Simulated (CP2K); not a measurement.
# CH5NSSi (SMILES N[SiH2]C=S) at PM6

Aim: the vertical ionisation energy of CH5NSSi at PM6, from 2 runs. 

The calculation is run with CP2K 2026.2.

1 further run of the same task is left out (it didn't finish).

### 1 The molecule

The species is CH5NSSi (9 atoms), meant as a singlet with charge 0. SMILES: `N[SiH2]C=S`. The shape is that of a GFN2-xTB optimisation. This is one conformer, not always the lowest.

Bond lengths: N1–Si2 1.708 Å, Si2–C3 1.896 Å, C3–S4 1.619 Å, N1–H5 1.009 Å, N1–H6 1.005 Å, Si2–H7 1.470 Å, Si2–H8 1.463 Å, C3–H9 1.087 Å. Some angles: N1–Si2–C3 104.1°, Si2–C3–S4 124.6°, N1–Si2–H7 117.3°, N1–Si2–H8 109.4°, C3–Si2–H7 105.6°, C3–Si2–H8 108.5°, Si2–N1–H5 119.1°, Si2–N1–H6 122.4°, Si2–C3–H9 118.6°, S4–C3–H9 116.9°.

### 2 Energy and forces at PM6

molecule.inp

```
&global
  project molecule
  run_type ENERGY_FORCE
  print_level MEDIUM
&end global
&force_eval
  method Quickstep
  &dft
    charge 0
    multiplicity 1
    &qs
      method PM6
      eps_default 1.0E-10
      &se
        &coulomb
          cutoff [angstrom] 50
          rc_range [angstrom] 0
        &end coulomb
        &exchange
          cutoff [angstrom] 50
          rc_range [angstrom] 0
        &end exchange
      &end se
    &end qs
    &poisson
      periodic NONE
      poisson_solver ANALYTIC
    &end poisson
    &scf
      scf_guess ATOMIC
      eps_scf 1.0E-06
      max_scf 50
      &ot ON
        minimizer DIIS
        preconditioner FULL_ALL
      &end ot
      &outer_scf
        eps_scf 1.0E-06
        max_scf 8
      &end outer_scf
    &end scf
    &print
      &moments
        periodic F
        reference COM
        max_moment 1
      &end moments
      &mo_cubes
        nlumo 3
        nhomo -1
        write_cube F
      &end mo_cubes
      &hirshfeld OFF
      &end hirshfeld
    &end print
  &end dft
  &subsys
    &cell
      abc [angstrom] 11.2 10.7 12.1
      periodic NONE
    &end cell
    &coord
      N     -0.881970     0.515560    -1.040820
      Si     0.642990     0.253530    -0.317220
      C      0.234090    -0.575340     1.338010
      S     -1.222760    -1.156070     1.738930
      H     -1.666380    -0.048070    -0.750330
      H     -0.980750     0.822210    -1.992700
      H      1.565810    -0.663600    -1.002410
      H      1.280970     1.541500    -0.045720
      H      1.028010    -0.689720     2.072260
    &end coord
    &topology
      &center_coordinates
      &end center_coordinates
    &end topology
  &end subsys
  &print
    &forces ON
    &end forces
  &end print
&end force_eval
```

Launch:

```console
OMP_NUM_THREADS=1 cp2k.psmp molecule.inp > molecule.out
```

The log of the run:

```text
CP2K| version string:                                       CP2K version 2026.2
[...]
 GLOBAL| Method name                                                        CP2K
[...]
 GLOBAL| Run type                                                   ENERGY_FORCE
[...]
                             - Atoms:                                          9
[...]
                             - Spherical basis functions:                     31
[...]
 Number of electrons:                                                         24
[...]
     1 OT DIIS     0.15E+00    0.0     0.33666884       -18.1735605635 -1.82E+01
[...]
    13 OT DIIS     0.15E+00    0.0     0.00000029       -22.6713634298 -1.23E-10
  *** SCF run converged in    13 steps ***
  Core-core repulsion energy [eV]:                           1258.05743191925148
  Core Hamiltonian energy [eV]:                              -964.78082728848221
  Two-electron integral energy [eV]:                        -1820.39155494079500
  Electronic energy [eV]:                                   -1874.97660475887960
  Total energy [eV]:                                         -616.91917283962823
  Atomic reference energy [eV]:                               617.74612915698731
  Heat of formation [kcal/mol]:                                19.07006722226914
[...]
 SE_DIPOLE| Moment [Debye]         -0.59565378      -0.28055501       1.98132562
 SE_DIPOLE| Derivative [a.u.]       0.00000000       0.00000000       0.00000000
 *** WARNING in qs_scf_post_se.F:140 :: Printing of MO cube files not ***
 *** implemented for Semi-Empirical method.                           ***
 ENERGY| Total FORCE_EVAL ( QS ) energy [hartree]            -22.671363429806476
 FORCES| Atomic forces [hartree/bohr]
 FORCES|   Atom     x               y               z               |f|
 FORCES|      1  6.65130732E-03 -8.67890027E-03 -1.20584106E-02   1.62778520E-02
 FORCES|      2  3.08413809E-03 -5.29838996E-03  2.51238532E-02   2.58610295E-02
 FORCES|      3 -2.03920749E-02 -6.39926686E-03 -3.47202383E-03   2.16527663E-02
 FORCES|      4  1.79301013E-02  8.14595519E-03 -7.33279815E-03   2.10146389E-02
 FORCES|      5 -9.57281852E-03  3.03611254E-03 -9.44607145E-04   1.00870767E-02
 FORCES|      6 -7.13264461E-03  5.12951080E-03 -2.33506751E-03   9.09060177E-03
 FORCES|      7 -2.31046837E-03  3.33376148E-03 -5.22914054E-04   4.08970278E-03
 FORCES|      8  2.29812726E-03 -1.18024128E-03 -1.58946442E-03   3.03327472E-03
 FORCES|      9  9.44433251E-03  1.91145834E-03  3.13143248E-03   1.01318783E-02
 FORCES| Sum     4.16333634E-16  6.93889390E-17  2.74086309E-16
 FORCES| Total atomic force                                       5.03261189E-16
[...]
```

Run time: 1.3 s. Hardware: 1 thread of Arm Neoverse N1, shared host; peak memory 0.14 GiB.

### 3 The doublet cation

run.inp

```
&GLOBAL
    PROJECT_NAME run
    RUN_TYPE ENERGY_FORCE
    PRINT_LEVEL MEDIUM
&END GLOBAL

&FORCE_EVAL
    METHOD QS
    &DFT
        CHARGE 1
        MULTIPLICITY 2
        UNRESTRICTED_KOHN_SHAM T
        &QS
            METHOD PM6
            EPS_DEFAULT 1.0E-10
            &SE
                &COULOMB
                    CUTOFF [angstrom] 50
                    RC_RANGE [angstrom] 0
                &END COULOMB
                &EXCHANGE
                    CUTOFF [angstrom] 50
                    RC_RANGE [angstrom] 0
                &END EXCHANGE
            &END SE
        &END QS
        &POISSON
            PERIODIC NONE
            POISSON_SOLVER ANALYTIC
        &END POISSON
        &SCF
            SCF_GUESS ATOMIC
            EPS_SCF 1.0E-06
            MAX_SCF 100
            &DIAGONALIZATION
                ALGORITHM STANDARD
            &END DIAGONALIZATION
            &MIXING
                METHOD DIRECT_P_MIXING
                ALPHA 0.4
            &END MIXING
        &END SCF
        &PRINT
            &MOMENTS
                PERIODIC F
                REFERENCE COM
                MAX_MOMENT 1
            &END MOMENTS
            &MO ON
                ENERGIES T
                OCCUPATION_NUMBERS T
                NDIGITS 6
                &EACH
                    QS_SCF 0
                &END EACH
                ADD_LAST NUMERIC
            &END MO
            &HIRSHFELD OFF
            &END HIRSHFELD
        &END PRINT
    &END DFT
    &SUBSYS
        &CELL
            ABC [angstrom] 11.2 10.7 12.1
            PERIODIC NONE
        &END CELL
        &COORD
            N     -0.881970     0.515560    -1.040820
            Si     0.642990     0.253530    -0.317220
            C      0.234090    -0.575340     1.338010
            S     -1.222760    -1.156070     1.738930
            H     -1.666380    -0.048070    -0.750330
            H     -0.980750     0.822210    -1.992700
            H      1.565810    -0.663600    -1.002410
            H      1.280970     1.541500    -0.045720
            H      1.028010    -0.689720     2.072260
        &END COORD
        &TOPOLOGY
            &CENTER_COORDINATES
            &END CENTER_COORDINATES
        &END TOPOLOGY
    &END SUBSYS
    &PRINT
        &FORCES ON
        &END FORCES
    &END PRINT
&END FORCE_EVAL
```

Launch:

```console
OMP_NUM_THREADS=1 cp2k.psmp run.inp > run.out
```

The log of the run:

```text
CP2K| version string:                                       CP2K version 2026.2
[...]
 GLOBAL| Method name                                                        CP2K
[...]
 GLOBAL| Run type                                                   ENERGY_FORCE
[...]
                             - Atoms:                                          9
[...]
                             - Spherical basis functions:                     31
[...]
 Number of electrons:                                                         12
[...]
     1 P_Mix/Diag. 0.40E+00    0.0     0.48395253       -16.7889783205 -1.68E+01
[...]
    31 DIIS/Diag.  0.17E-06    0.0     0.00000055       -22.3740327129 -1.84E-12
  *** SCF run converged in    31 steps ***
  Core-core repulsion energy [eV]:                           1258.05743191925148
  Core Hamiltonian energy [eV]:                              -932.91730380107174
  Two-electron integral energy [eV]:                        -1867.93704137346185
  Electronic energy [eV]:                                   -1866.88582448780267
  Total energy [eV]:                                         -608.82839256855118
  Atomic reference energy [eV]:                               617.74612915698731
  Heat of formation [kcal/mol]:                               205.64790744335349
[...]
 SE_DIPOLE| Moment [Debye]          1.59132845       2.52176056      -2.38811917
 SE_DIPOLE| Derivative [a.u.]       0.00000000       0.00000000       0.00000000
 ENERGY| Total FORCE_EVAL ( QS ) energy [hartree]            -22.374032712852433
 FORCES| Atomic forces [hartree/bohr]
 FORCES|   Atom     x               y               z               |f|
 FORCES|      1  3.71481182E-03 -1.91186569E-02  3.31123666E-03   1.97556866E-02
 FORCES|      2  1.96429766E-02  1.39497828E-02 -7.60651455E-03   2.52646400E-02
 FORCES|      3 -6.41680630E-02 -2.98592891E-02  2.25893610E-02   7.42926422E-02
 FORCES|      4  4.55869202E-02  1.97487943E-02 -1.39902573E-02   5.16130746E-02
 FORCES|      5 -1.17180252E-02  6.46752041E-03 -8.72635062E-03   1.59778012E-02
 FORCES|      6 -7.08743003E-03  7.71727826E-03 -6.00488053E-03   1.20766982E-02
 FORCES|      7 -4.46935824E-03 -4.92375728E-04  3.68748158E-03   5.81507673E-03
 FORCES|      8  2.64562881E-04 -2.22403904E-03  3.04000060E-03   3.77596965E-03
 FORCES|      9  1.82336050E-02  3.81098496E-03  3.69992322E-03   1.89915084E-02
 FORCES| Sum     1.52655666E-16 -1.87350135E-16  6.38378239E-16
 FORCES| Total atomic force                                       6.82591094E-16
[...]
```

It took 0.56 s on 1 thread of Arm Neoverse N1, shared host; peak memory 0.14 GiB.

### 4 Results

At PM6:

| quantity | value |
| --- | --- |
| singlet CH5NSSi: total energy | -22.67136 Eh |
| singlet CH5NSSi: dipole moment | 2.09 D |
| singlet CH5NSSi: heat of formation at this unrelaxed shape | 19.1 kcal/mol |
| singlet CH5NSSi: largest force on an atom | 1.330 eV/Å |
| doublet cation: total energy | -22.37403 Eh |
| doublet cation: HOMO energy (highest over α and β) | -14.12 eV |
| doublet cation: heat of formation at this unrelaxed shape | 205.6 kcal/mol |
| doublet cation: largest force on an atom | 3.820 eV/Å |
| vertical ionisation energy (to the doublet cation) | 8.091 eV |

**Reading.** The vertical ionisation energy comes to 8.09 eV (187 kcal/mol). The largest force (singlet CH5NSSi) is 1.33 eV/Å: the shape isn't a stationary point for this species at this level.
